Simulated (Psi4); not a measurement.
# BHBr (SMILES [BH]Br) at UPBE/aug-cc-pVDZ (sweep point 3)

Aim: the vertical doublet–quartet gap of BHBr at UPBE/aug-cc-pVDZ (sweep point 3), from 2 runs. 

Program for the calculation: Psi4 1.11.

4 further runs of the same task are left out: 4 set aside as unsound or not needed.

### 1 The system as given

BHBr: 3 atoms, total charge 0, spin state doublet. SMILES: `[BH]Br`. The coordinates come from a PBE0-D4/def2-TZVP relaxation.

Bond lengths: B1–Br2 1.868 Å, B1–H3 1.193 Å. Angles: Br2–B1–H3 123.6°.

### 2 A single-point energy at UPBE/aug-cc-pVDZ (sweep point 3)

Contents of input.in:

```
memory 1600 mb

molecule m {
  0 2
  B     -0.17857912    -0.98832676    -0.21864131
  Br     2.23176655     1.06429375     1.34132760
  H     -2.07378545    -0.19842124    -1.14763068
  units bohr
  symmetry c1
}

set {
  basis                aug-cc-pVDZ
  reference            uks
  puream               true
  scf_type             pk
  dft_radial_points    35
  dft_spherical_points 110
  maxiter              150
}

e, wfn = energy('pbe', return_wfn=True)
```

Started as:

```console
$ psi4 -n 1 input.in input.out
```

input.out:

```text
[...]
  Running in c1 symmetry.
[...]
  Nuclear repulsion =   58.623728489698934
[...]
  Multiplicity = 2
[...]
  Nalpha       = 21
  Nbeta        = 20
[...]
    Number of basis functions: 68
[...]
   @UKS iter   1: -2598.89727180351656   -1.36228e+00   9.91135e-03 DIIS/ADIIS
[...]
   @UKS iter   9: -2599.08299172304442   -2.54554e-08   3.84060e-07 DIIS
[...]
   @S^2 Observed:                7.529443215E-01
[...]
    Orbital Energies [Eh]
    ---------------------
    Alpha Occupied:
       1A   -481.066100     2A    -61.868667     3A    -55.781601
       4A    -55.780262     5A    -55.779353     6A     -8.457293
       7A     -6.594495     8A     -6.330205     9A     -6.325252
      10A     -6.321879    11A     -2.529330    12A     -2.528286
      13A     -2.525782    14A     -2.522016    15A     -2.521740
      16A     -0.750873    17A     -0.460380    18A     -0.363096
      19A     -0.311547    20A     -0.303042    21A     -0.180540
    Alpha Virtual:
      22A     -0.120518    23A     -0.009947    24A     -0.000671
      25A      0.019184    26A      0.025372    27A      0.039661
[...]
  @UKS Final Energy: -2599.08299172304442
   => Energetics <=
    Nuclear Repulsion Energy =             58.6237284896989337
    One-Electron Energy =               -3730.4937655722051204
    Two-Electron Energy =                1168.0016369762061004
    DFT Exchange-Correlation Energy =     -95.2145916167439879
    Empirical Dispersion Energy =           0.0000000000000000
    VV10 Nonlocal Energy =                  0.0000000000000000
    Total Energy =                      -2599.0829917230444153
[...]
 Multipole Moments:
 ------------------------------------------------------------------------------------
     Multipole            Electronic (a.u.)      Nuclear  (a.u.)        Total (a.u.)
 ------------------------------------------------------------------------------------
 L = 1.  Multiply by 2.5417464519 to convert [e a0] to [Debye]
 Dipole X            :          2.7718947           -2.8160972           -0.0442025
 Dipole Y            :          0.9770615           -0.7678435            0.2092180
 Dipole Z            :          0.0000000            0.0000000            0.0000000
 Magnitude           :                                                    0.2138365
[...]
```

Run time: 16 s. Hardware: 1 thread of Intel Xeon Platinum 8175M at 2.50GHz (Skylake/Cascade Lake), shared host; peak memory 0.45 GiB.

### 3 The quartet at the same level

Contents of bbrh.dat:

```
memory 1600 MB

molecule molecule1 {
  0 4
  B     -0.17857912    -0.98832676    -0.21864131
  Br     2.23176655     1.06429375     1.34132760
  H     -2.07378545    -0.19842124    -1.14763068
  units au
  symmetry c1
}

set {
  basis aug-cc-pVDZ
  reference uks
  puream true
  scf_type pk
  dft_radial_points 35
  dft_spherical_points 110
  maxiter 150
}

energy_value, wavefunction = energy("pbe", return_wfn=True)
```

Started as:

```console
$ psi4 -i bbrh.dat -o bbrh.out -n 1
```

bbrh.out:

```text
[...]
  Running in c1 symmetry.
[...]
  Nuclear repulsion =   58.623728489698934
[...]
  Multiplicity = 4
[...]
  Nalpha       = 22
  Nbeta        = 19
[...]
    Number of basis functions: 68
[...]
   @UKS iter   1: -2598.63075487684137   -1.09576e+00   1.03509e-02 ADIIS/DIIS
[...]
   @UKS iter  12: -2598.90323650497385   -9.34006e-09   1.62598e-07 DIIS
[...]
   @S^2 Observed:                3.752876436E+00
[...]
    Orbital Energies [Eh]
    ---------------------
    Alpha Occupied:
       1A   -481.129941     2A    -61.930740     3A    -55.846338
       4A    -55.842197     5A    -55.840435     6A     -8.519256
       7A     -6.538158     8A     -6.397600     9A     -6.386196
      10A     -6.379693    11A     -2.595352    12A     -2.593849
      13A     -2.588840    14A     -2.580180    15A     -2.579845
      16A     -0.803963    17A     -0.481224    18A     -0.387582
      19A     -0.366645    20A     -0.344615    21A     -0.173140
      22A     -0.124358
    Alpha Virtual:
      23A     -0.024465    24A     -0.006637    25A      0.013735
[...]
  @UKS Final Energy: -2598.90323650497385
   => Energetics <=
    Nuclear Repulsion Energy =             58.6237284896989337
    One-Electron Energy =               -3728.5042775547690326
    Two-Electron Energy =                1166.1810492282804717
    DFT Exchange-Correlation Energy =     -95.2037366681837938
    Empirical Dispersion Energy =           0.0000000000000000
    VV10 Nonlocal Energy =                  0.0000000000000000
    Total Energy =                      -2598.9032365049738473
[...]
 Multipole Moments:
 ------------------------------------------------------------------------------------
     Multipole            Electronic (a.u.)      Nuclear  (a.u.)        Total (a.u.)
 ------------------------------------------------------------------------------------
 L = 1.  Multiply by 2.5417464519 to convert [e a0] to [Debye]
 Dipole X            :          3.4100595           -2.8160972            0.5939622
 Dipole Y            :          1.4543555           -0.7678435            0.6865120
 Dipole Z            :          0.0000000            0.0000000            0.0000000
 Magnitude           :                                                    0.9077939
[...]
```

Wall time 15 s (1 thread of Intel Xeon Platinum 8175M at 2.50GHz (Skylake/Cascade Lake), shared host); peak memory 0.45 GiB.

### 4 Results

Level: UPBE/aug-cc-pVDZ (sweep point 3).

| quantity | value |
| --- | --- |
| doublet: total energy | -2599.08299 Eh |
| doublet: dipole moment | 0.54 D |
| doublet: HOMO energy (highest over α and β) | -4.91 eV |
| doublet: LUMO energy (lowest over α and β) | -3.28 eV |
| doublet: ⟨S²⟩ | 0.753 |
| quartet: total energy | -2598.90324 Eh |
| quartet: dipole moment | 2.31 D |
| quartet: HOMO energy (highest over α and β) | -3.38 eV |
| quartet: ⟨S²⟩ | 3.753 |
| vertical energy of the quartet above the doublet | 4.891 eV |

In words: At this shape the quartet lies 4.89 eV (113 kcal/mol) above the doublet.
